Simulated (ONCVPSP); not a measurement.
# An ONCV potential for N, from input to tests

Task: generate the file, and judge it by its errors in other configurations, its logarithmic derivatives, its ghosts and its cutoff.

Program: ONCVPSP 4.0.1.1 (patched build). Reference atom: PBE, scalar-relativistic, spherical and spin-unpolarised. All values are calculated.

### Step 1. The design

Typed settings, in words:

```
element                 : nitrogen (N, Z = 7)
type                    : optimised norm-conserving Vanderbilt (ONCV)
frozen core             : [He]
valence charge          : 5
reference configuration : 2s2 2p3
partial waves           : 2s: rc 0.98 bohr, ncon 4, nbas 7, qcut 7.6 1/bohr, 1 projector; 2p: rc 2.35 bohr, ncon 5, nbas 9, qcut 6.7 1/bohr, 2 projectors, debl 2.3 Ha; d scattering state at 0.35 Ha: rc 2.45 bohr, ncon 4, nbas 8, qcut 3.3 1/bohr, 3 projectors, debl 2.4 Ha
local potential         : polynomial inside 0.75 bohr (lpopt 1, dvloc0 0 Ha)
core correction         : Teter function fitted to the true core (icmod 2), fcfact 0.55
```

### Step 2. Generating the potential

N.dat reads:

```
# ATOM AND REFERENCE CONFIGURATION
# atsym  z   nc   nv     iexc    psfile
  N 7.00    1    2        4      upf
#
#   n    l    f
    1    0    2.00
    2    0    2.00
    2    1    3.00
#
# PSEUDOPOTENTIAL AND OPTIMIZATION
# lmax
    2
#
#   l,   rc,      ep,       ncon, nbas, qcut
    0    0.98    0.00    4    7    7.60
    1    2.35    0.00    5    9    6.70
    2    2.45    0.35    4    8    3.30
#
# LOCAL POTENTIAL
# lloc, lpopt,  rc(5),   dvloc0
    4    1    0.75    0.00
#
# VANDERBILT-KLEINMAN-BYLANDER PROJECTORs
# l, nproj, debl
    0    1    0.30
    1    2    2.30
    2    3    2.40
#
# MODEL CORE CHARGE
# icmod, fcfact, rcfact
    2    0.55    0.70
#
# LOG DERIVATIVE ANALYSIS
# epsh1, epsh2, depsh
   -2.00    5.00    0.02
#
# OUTPUT GRID
# rlmax, drl
    6.00    0.01
#
# TEST CONFIGURATIONS
# ncnf
    4
# nvcnf
#   n    l    f
    2
    2    0    2.00
    2    1    2.00
#
    2
    2    0    2.00
    2    1    1.00
#
    2
    2    0    2.00
    2    1    0.00
#
    2
    2    0    1.00
    2    1    3.00
#
```

On the command line:

```
$ oncvpsp.x < N.dat > N.out
```

Output in N.out (without the consistency checks and plot data):

```text
ONCVPSP  (Optimized Norm-Conservinng Vanderbilt PSeudopotential)
scalar-relativistic version 4.0.1.1, modified

#   n    l    f        energy (Ha)
    1    0    2.00    -1.4138222E+01
    2    0    2.00    -6.8290674E-01
    2    1    3.00    -2.6054783E-01

Reference configufation results
  iterations    23
  all-electron total energy (Ha)   -5.44530351D+01

Begin loop to  construct optimized pseudo wave functions
and semi-local pseudopoentials for all angular momenta

Calculating optimized projector #   1

 for l=   0

    Fraction of norm inside rc  0.318077
    Optimizing pswf for qcut=   7.61 a_B^-1,  ecut=  28.97 Ha
    Residual kinetic energy error=  7.43D-04 Ha

    Energy error per electron        Cutoff
         Ha          eV             Ha
         0.01000     0.27211       18.57
         0.00100     0.02721       27.68
         0.00010     0.00272       94.99
         0.00001     0.00027      124.44

   Wellstate for l =  1  n =  5
     eigenvalue =   2.0395
     asymptotic potential =   2.5395
     half-point radius =  4.9667

Calculating optimized projector #   1

 for l=   1

    Fraction of norm inside rc  0.862826
    Optimizing pswf for qcut=   6.69 a_B^-1,  ecut=  22.41 Ha
    Residual kinetic energy error=  3.90D-07 Ha

    Energy error per electron        Cutoff
         Ha          eV             Ha
         0.01000     0.27211       11.38
         0.00100     0.02721       14.85
         0.00010     0.00272       17.58
         0.00001     0.00027       19.61

Calculating optimized projector #   2

 for l=   1

    Fraction of norm inside rc  0.195343
    Optimizing pswf for qcut=   6.69 a_B^-1,  ecut=  22.41 Ha
    Residual kinetic energy error=  1.40D-05 Ha

    Energy error per electron        Cutoff
         Ha          eV             Ha
         0.01000     0.27211       13.34
         0.00100     0.02721       17.16
         0.00010     0.00272       20.02
         0.00001     0.00027       24.28

   Wellstate for l =  2  n =  3
     eigenvalue =   0.3500
     asymptotic potential =   0.8500
     half-point radius =  5.5946

   Wellstate for l =  2  n =  5
     eigenvalue =   2.7500
     asymptotic potential =   3.2500
     half-point radius =  4.0659

   Wellstate for l =  2  n =  7
     eigenvalue =   5.1500
     asymptotic potential =   5.6500
     half-point radius =  4.5069

Calculating optimized projector #   1

 for l=   2

    Fraction of norm inside rc  0.126195
    Optimizing pswf for qcut=   3.30 a_B^-1,  ecut=   5.46 Ha
    Residual kinetic energy error=  2.25D-04 Ha

    Energy error per electron        Cutoff
         Ha          eV             Ha
         0.01000     0.27211        1.67
         0.00100     0.02721        4.02
         0.00010     0.00272        6.97
         0.00001     0.00027       33.28

Calculating optimized projector #   2

 for l=   2

    Fraction of norm inside rc  0.245788
    Optimizing pswf for qcut=   3.30 a_B^-1,  ecut=   5.46 Ha
    Residual kinetic energy error=  7.86D-02 Ha

    Energy error per electron        Cutoff
         Ha          eV             Ha
         0.01000     0.27211        7.90
         0.00100     0.02721       27.75
         0.00010     0.00272       47.88
         0.00001     0.00027       53.85

Calculating optimized projector #   3

 for l=   2

    Fraction of norm inside rc  0.159241
    Optimizing pswf for qcut=   3.30 a_B^-1,  ecut=   5.46 Ha
    Residual kinetic energy error=  1.19D+00 Ha

    Energy error per electron        Cutoff
         Ha          eV             Ha
         0.01000     0.27211       10.56
         0.00100     0.02721       19.20
         0.00010     0.00272       46.09
         0.00001     0.00027       65.17

Construct Vanderbilt / Kleinmman-Bylander projectors

B matrix Hermiticity error, ll=   1
   1   2    3.7697E-05

  Orthonormal projector coefficients -1.5734E+00 -9.7100E-01

B matrix Hermiticity error, ll=   2
   1   2   -1.3741E-05
   1   3    3.7598E-05
   2   3   -7.1628E-05

  Orthonormal projector coefficients -2.5996E+00  1.6469E+00 -1.0060E+00

Model core correction analysis
  based on d2Exc/dn_idn_j

d2excae - all-electron derivatives

   -5.195951D-02   -4.408260D-02
   -4.408555D-02   -4.150166D-02

d2excps - pseudofunction derivatives with no core correction

   -5.094032D-02   -4.576115D-02
   -4.576286D-02   -4.241555D-02

rms 2nd derivative error    1.369749E-03

amplitude prefactor, scale prefactor
   10.9609    1.1887

d2excps - pseudofunction derivatives with core correction

   -5.065827D-02   -4.595113D-02
   -4.595247D-02   -4.274020D-02

rms 2nd derivative error    1.597185E-03

Pseudoatom total energy   -9.518296

Diagnostic tests using Vanderbilt-Kleinman-Bylander pseudopotentials
  1 or more projectors used as specified by nproj input data

   l    rcore       rmatch      e in        delta e   norm test  slope test

   0   0.9849907   1.0148972  -0.6829067  -0.0000108   0.9999991   1.0019620

   1   2.3590509   2.4306768  -0.2605478  -0.0000003   1.0000161   1.0000189
   1   2.3590509   2.4306768   2.0394522   0.0000049   1.0000333   1.0000333

   2   2.4599325   2.5346213   0.3500000   0.0000020   1.0000198   1.0000198
   2   2.4599325   2.5346213   2.7500000   0.0000246   1.0000576   1.0000576
   2   2.4599325   2.5346213   5.1500000   0.0000010   1.0002711   1.0002711

 Testing for bound ghosts
   n   l    E NL Schr. Eq   E Basis Diag.   E Cutoff

   1   0       -0.682918       -0.639456    128.66

   2   1       -0.260548       -0.260352     71.04

 Testing for highly-localized positive-energy ghosts
       l    <radius>/rc     E Basis Diag.   E Cutoff

Test configuration 0

   n   l     f        eae           eps        diff
   1   0  2.0000  -14.13822183
   2   0  2.0000   -0.68290674   -0.68291757   -1.08D-05
   2   1  3.0000   -0.26054783   -0.26054812   -2.88D-07

    Total energies and differences
      AE_ref= -5.44530351D+01  AE_tst= -5.44530351D+01  dif=  0.00D+00
      PS_ref= -9.51829649D+00  PS_tst= -9.51829649D+00  dif=  7.11D-15
      PSP excitation error= -7.11D-15

Test configuration 1

   n   l     f        eae           eps        diff
   1   0  2.0000  -14.76144207
   2   0  2.0000   -1.19296401   -1.19047055    2.49D-03
   2   1  2.0000   -0.76027961   -0.75212018    8.16D-03

    Total energies and differences
      AE_ref= -5.44530351D+01  AE_tst= -5.39535657D+01  dif=  4.99D-01
      PS_ref= -9.51829649D+00  PS_tst= -9.02176479D+00  dif=  4.97D-01
      PSP excitation error=  2.94D-03

Test configuration 2

   n   l     f        eae           eps        diff
   1   0  2.0000  -15.57681778
   2   0  2.0000   -1.80659260   -1.79119352    1.54D-02
   2   1  1.0000   -1.37852229   -1.34322903    3.53D-02

    Total energies and differences
      AE_ref= -5.44530351D+01  AE_tst= -5.28932188D+01  dif=  1.56D+00
      PS_ref= -9.51829649D+00  PS_tst= -7.98107762D+00  dif=  1.54D+00
      PSP excitation error=  2.26D-02

Test configuration 3

   n   l     f        eae           eps        diff
   1   0  2.0000  -16.56788995
   2   0  2.0000   -2.50354763   -2.45724194    4.63D-02

    Total energies and differences
      AE_ref= -5.44530351D+01  AE_tst= -5.11629894D+01  dif=  3.29D+00
      PS_ref= -9.51829649D+00  PS_tst= -6.31175806D+00  dif=  3.21D+00
      PSP excitation error=  8.35D-02

Test configuration 4

   n   l     f        eae           eps        diff
   1   0  2.0000  -14.76836705
   2   0  1.0000   -1.19709704   -1.20347708   -6.38D-03
   2   1  3.0000   -0.76390853   -0.76448900   -5.80D-04

    Total energies and differences
      AE_ref= -5.44530351D+01  AE_tst= -5.35206244D+01  dif=  9.32D-01
      PS_ref= -9.51829649D+00  PS_tst= -8.58309086D+00  dif=  9.35D-01
      PSP excitation error= -2.79D-03
```

Wall time 4.1 s (1 thread of Neoverse-N1, shared host).

All-electron and pseudo partial waves u(r) = r·R(r), from the program's wave files:

| r (bohr) | 2s AE | 2s PS | 2p AE | 2p PS |
| --- | --- | --- | --- | --- |
| 0.123 | -0.3874 | 0.0849 | 0.1023 | 0.0347 |
| 0.245 | -0.1912 | 0.1927 | 0.2808 | 0.1312 |
| 0.368 | 0.1309 | 0.3298 | 0.4507 | 0.2729 |
| 0.490 | 0.4208 | 0.4862 | 0.5835 | 0.4328 |
| 0.613 | 0.6409 | 0.6477 | 0.6797 | 0.5875 |
| 0.735 | 0.7847 | 0.7818 | 0.7405 | 0.7132 |
| 0.858 | 0.8647 | 0.8642 | 0.7723 | 0.7990 |
| 0.980 | 0.8940 | 0.8940 | 0.7809 | 0.8403 |
| 1.103 | 0.8872 | 0.8872 | 0.7723 | 0.8428 |
| 1.225 | 0.8559 | 0.8560 | 0.7519 | 0.8164 |
| 1.348 | 0.8087 | 0.8087 | 0.7230 | 0.7723 |
| 1.470 | 0.7529 | 0.7529 | 0.6893 | 0.7214 |
| 1.593 | 0.6925 | 0.6925 | 0.6523 | 0.6698 |
| 1.715 | 0.6316 | 0.6316 | 0.6143 | 0.6221 |
| 1.838 | 0.5715 | 0.5715 | 0.5756 | 0.5784 |
| 1.960 | 0.5145 | 0.5145 | 0.5379 | 0.5386 |
| 2.083 | 0.4607 | 0.4607 | 0.5010 | 0.5011 |
| 2.205 | 0.4112 | 0.4112 | 0.4658 | 0.4658 |
| 2.328 | 0.3656 | 0.3656 | 0.4321 | 0.4321 |
| 2.450 | 0.3245 | 0.3245 | 0.4005 | 0.4005 |
| 2.573 | 0.2871 | 0.2871 | 0.3705 | 0.3705 |
| 2.695 | 0.2538 | 0.2538 | 0.3427 | 0.3427 |
| 2.818 | 0.2237 | 0.2237 | 0.3165 | 0.3165 |
| 2.940 | 0.1972 | 0.1972 | 0.2922 | 0.2922 |
| 3.063 | 0.1734 | 0.1734 | 0.2696 | 0.2695 |
| 3.185 | 0.1525 | 0.1525 | 0.2487 | 0.2487 |

Densities times 4π (e/bohr³); a dash where the program caps the true core:

```csv
r (bohr),pseudo valence,true core,model core
0.123,1.192,–,40.2
0.368,3.255,17.89,11.82
0.613,4.988,0.8097,0.6749
0.858,4.631,0.04029,1.646e-05
1.103,3.046,0.002125,4.022e-05
1.348,1.705,0.0001167,1.34e-05
1.593,0.9085,6.647e-06,3.437e-06
1.838,0.4904,4e-07,0
2.083,0.2714,0,0
2.328,0.1527,0,0
2.573,0.08712,0,0
2.818,0.05044,0,0
3.063,0.02964,0,0
```

### Step 3. The configuration tests of the same run

The tests as a table, with energies relative to 2s2 2p3.

```csv
valence configuration,charge,ΔE all-electron (eV),error AE − PS (meV)
2s2 2p2,+1,13.591,+80
2s2 2p1,+2,42.445,+615
2s2 2p0,+3,89.527,+2272
2s1 2p3,+1,25.372,-76
```

### Step 4. Scattering by logarithmic derivatives

Taken from the files of the generation run. The phase is arctan(r·R′/R) of the radial function R, unwrapped, with energies in Ha. A pole is an energy at which the radial function vanishes at the test radius. The pseudo phase is shifted by a multiple of π to meet the all-electron one at the reference energy. Levels narrower than the energy grid can be missing from the poles. The last column is the largest difference on the grid between −0.5 and +0.5 Ha.

| channel | radius (bohr) | reference (Ha) | poles AE | poles PS | window around the reference with phases within 0.05 rad (Ha) | largest difference near zero (rad) |
| --- | --- | --- | --- | --- | --- | --- |
| s | 1.00 | -0.68 | none | 4.38 | the whole range | 0.002 |
| p | 2.39 | -0.26 | -0.07, 2.62 | -0.07, 2.62 | below 4.2 | 0.000 |
| d | 2.49 | 0.35 | 1.72 | 1.72 | the whole range | 0.000 |

Phases (rad) along the scan:

```
E (Ha)    s AE    s PS    d AE    d PS
 -1.98  -0.051  -0.057   1.341   1.341
 -1.62  -0.271  -0.274   1.317   1.317
 -1.26  -0.481  -0.482   1.283   1.283
 -0.90  -0.667  -0.667   1.234   1.234
 -0.54  -0.823  -0.823   1.154   1.154
 -0.18  -0.951  -0.951   1.003   1.003
  0.18  -1.054  -1.055   0.619   0.619
  0.54  -1.137  -1.141  -0.404  -0.404
  0.90  -1.206  -1.211  -1.143  -1.143
  1.26  -1.264  -1.270  -1.405  -1.405
  1.62  -1.313  -1.321  -1.540  -1.540
  1.98  -1.354  -1.365  -1.646  -1.646
  2.34  -1.391  -1.403  -1.779  -1.779
  2.70  -1.423  -1.438  -2.092  -2.092
  3.06  -1.451  -1.469  -3.504  -3.504
  3.42  -1.477  -1.499  -4.328  -4.328
  3.78  -1.501  -1.526  -4.516  -4.516
  4.14  -1.523  -1.553  -4.600  -4.600
  4.50  -1.544  -1.580  -4.652  -4.652
  4.86  -1.563  -1.606  -4.692  -4.692
```

### Step 5. Plane-wave cutoff and ghosts

Read off the output, the cutoffs (Ha) at which the residual kinetic energy of the hardest occupied pseudo-wave falls to 1 and 0.1 mHa per electron: 28 Ha and 95 Ha.

The program's own ghost test: no bound ghost flagged; no localised positive-energy state flagged.

Cutoff (Ha) at which the first wave of each channel reaches a given error (Ha per electron):

| error | s | p | d |
| --- | --- | --- | --- |
| 1.0e-02 | 18.6 | 11.4 | 1.7 |
| 3.2e-03 | 23.2 | 13.2 | 2.9 |
| 1.0e-03 | 27.7 | 14.8 | 4.0 |
| 3.2e-04 | 46.7 | 16.2 | 5.2 |
| 1.0e-04 | 95.0 | 17.6 | 7.0 |
| 3.2e-05 | 112.6 | 18.6 | 19.4 |
| 1.0e-05 | 124.4 | 19.6 | 33.3 |

### Step 6. Outcome

| quantity | value |
| --- | --- |
| cutoffs for 1 and 0.1 mHa per electron, occupied waves | 28 Ha and 95 Ha |
| bound ghosts | none found |
| GHOST(+) flags | none at low energy |
| largest test error (AE − PS) | +2272 meV, for 2s2 2p0 |
| largest phase difference near zero energy, channels read | 0.002 rad |
| rms error of d²Exc/dn², without and with the model core | 1.37 and 1.60 mHa |

What this shows: The worst unpolarised test, 2s2 2p0, is off by 2272 meV on 89.5 eV; by total energies transferability rates as poor. That test lies far up in energy; among those under 40 eV, nearer to bonding, the largest error is 80 meV. It counts as of middling hardness, with 28 Ha needed at the looser tolerance. The tighter tolerance needs 95 Ha, and converged work needs a cutoff nearer that. At the looser tolerance the 2s wave is the slowest; 2p needs 15 Ha. The program's ghost test flags no bound state. Near zero energy the phases of the channels with partial waves agree within 0.002 rad. These are tests on the free atom; a crystal test is still owed.
